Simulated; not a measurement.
Task: energies of removing a hydrogen of CH8BGeN, SMILES BC[NH][GeH3], with the program's Python interface. Give the script and its output. Settings (for the species named): CAM-B3LYP, cc-pVDZ basis, multiplicity 1.

```yaml
atoms:
  - { symbol: B, position_ang: [-1.9318, 0.6677, 0.7367] }
  - { symbol: C, position_ang: [-0.8179, 0.0744, -0.1516] }
  - { symbol: N, position_ang: [0.4299, 0.2138, 0.5343] }
  - { symbol: Ge, position_ang: [1.9032, -0.4028, -0.5703] }
  - { symbol: H, position_ang: [-2.6151, 1.6065, 0.2849] }
  - { symbol: H, position_ang: [-2.2187, 0.2946, 1.7963] }
  - { symbol: H, position_ang: [-0.7540, 0.6229, -1.1161] }
  - { symbol: H, position_ang: [-1.0094, -0.9773, -0.3432] }
  - { symbol: H, position_ang: [0.4561, -0.4058, 1.4222] }
  - { symbol: H, position_ang: [3.1860, -0.3245, 0.2047] }
  - { symbol: H, position_ang: [1.5384, -1.8880, -0.9318] }
  - { symbol: H, position_ang: [1.9101, 0.4634, -1.8320] }
```

`bde_ch8bgen.py`:
```python
"""X-H bond energies of CH8BGeN without relaxation."""

import dft as az
from ase import Atoms

BASIS = "cc-pVDZ"
XC = "CAM-B3LYP"


def single_point(molecule, charge=0, unpaired=0):
    calc = molecule.calculation().basis(gaussian=BASIS).functional(XC)
    if charge:
        calc = calc.charge(charge)
    if unpaired:
        calc = calc.spin("collinear", total=unpaired)
    report = calc.run(threads=1).report
    if report["published_state_doubts"]:
        print("  doubts:", report["published_state_doubts"])
    return report["free_energy_ev"]

def without(molecule, index):
    rest = az.Crystal.molecule()
    for i, site in enumerate(molecule.cartesian_sites):
        if i != index:
            rest = rest.atom(site.symbol, site.position_ang)
    return rest


def main() -> None:
    atoms = Atoms(["B", "C", "N", "Ge", "H", "H", "H", "H", "H", "H", "H", "H"], positions=[
        (-1.9318, 0.6677, 0.7367),
        (-0.8179, 0.0744, -0.1516),
        (0.4299, 0.2138, 0.5343),
        (1.9032, -0.4028, -0.5703),
        (-2.6151, 1.6065, 0.2849),
        (-2.2187, 0.2946, 1.7963),
        (-0.754, 0.6229, -1.1161),
        (-1.0094, -0.9773, -0.3432),
        (0.4561, -0.4058, 1.4222),
        (3.186, -0.3245, 0.2047),
        (1.5384, -1.888, -0.9318),
        (1.9101, 0.4634, -1.832),
    ])
    geometry = az.Crystal.molecule_from_ase(atoms)

    whole = single_point(geometry, 0)
    hydrogen = single_point(az.Crystal.molecule().atom("H", (0, 0, 0)), 0, 1)
    print(f"E(molecule) = {whole:.5f} eV, E(H) = {hydrogen:.5f} eV")
    for index in [5, 7, 8]:
        radical = single_point(without(geometry, index), 0, 1)
        print(f"H{index}: homolysis {96.485332 * (radical + hydrogen - whole):.1f} kJ/mol")


if __name__ == "__main__":
    main()
```

```console
$ python bde_ch8bgen.py
E(molecule) = -59850.82583 eV, E(H) = -13.54839 eV
H5: homolysis 453.0 kJ/mol
H7: homolysis 366.5 kJ/mol
H8: homolysis 418.2 kJ/mol
```

Caveats:
- Total energies depend on the basis set; only differences at equal settings carry meaning.
- The geometry is a force-field or estimated start, not a minimum of this method, and the basis set is short of its limit. All parts are taken at fixed geometry, without zero-point energy.
- Hardware and time: 30 s on 1 thread of Arm Neoverse V2, with other jobs on the host, peak memory 0.44 GiB.
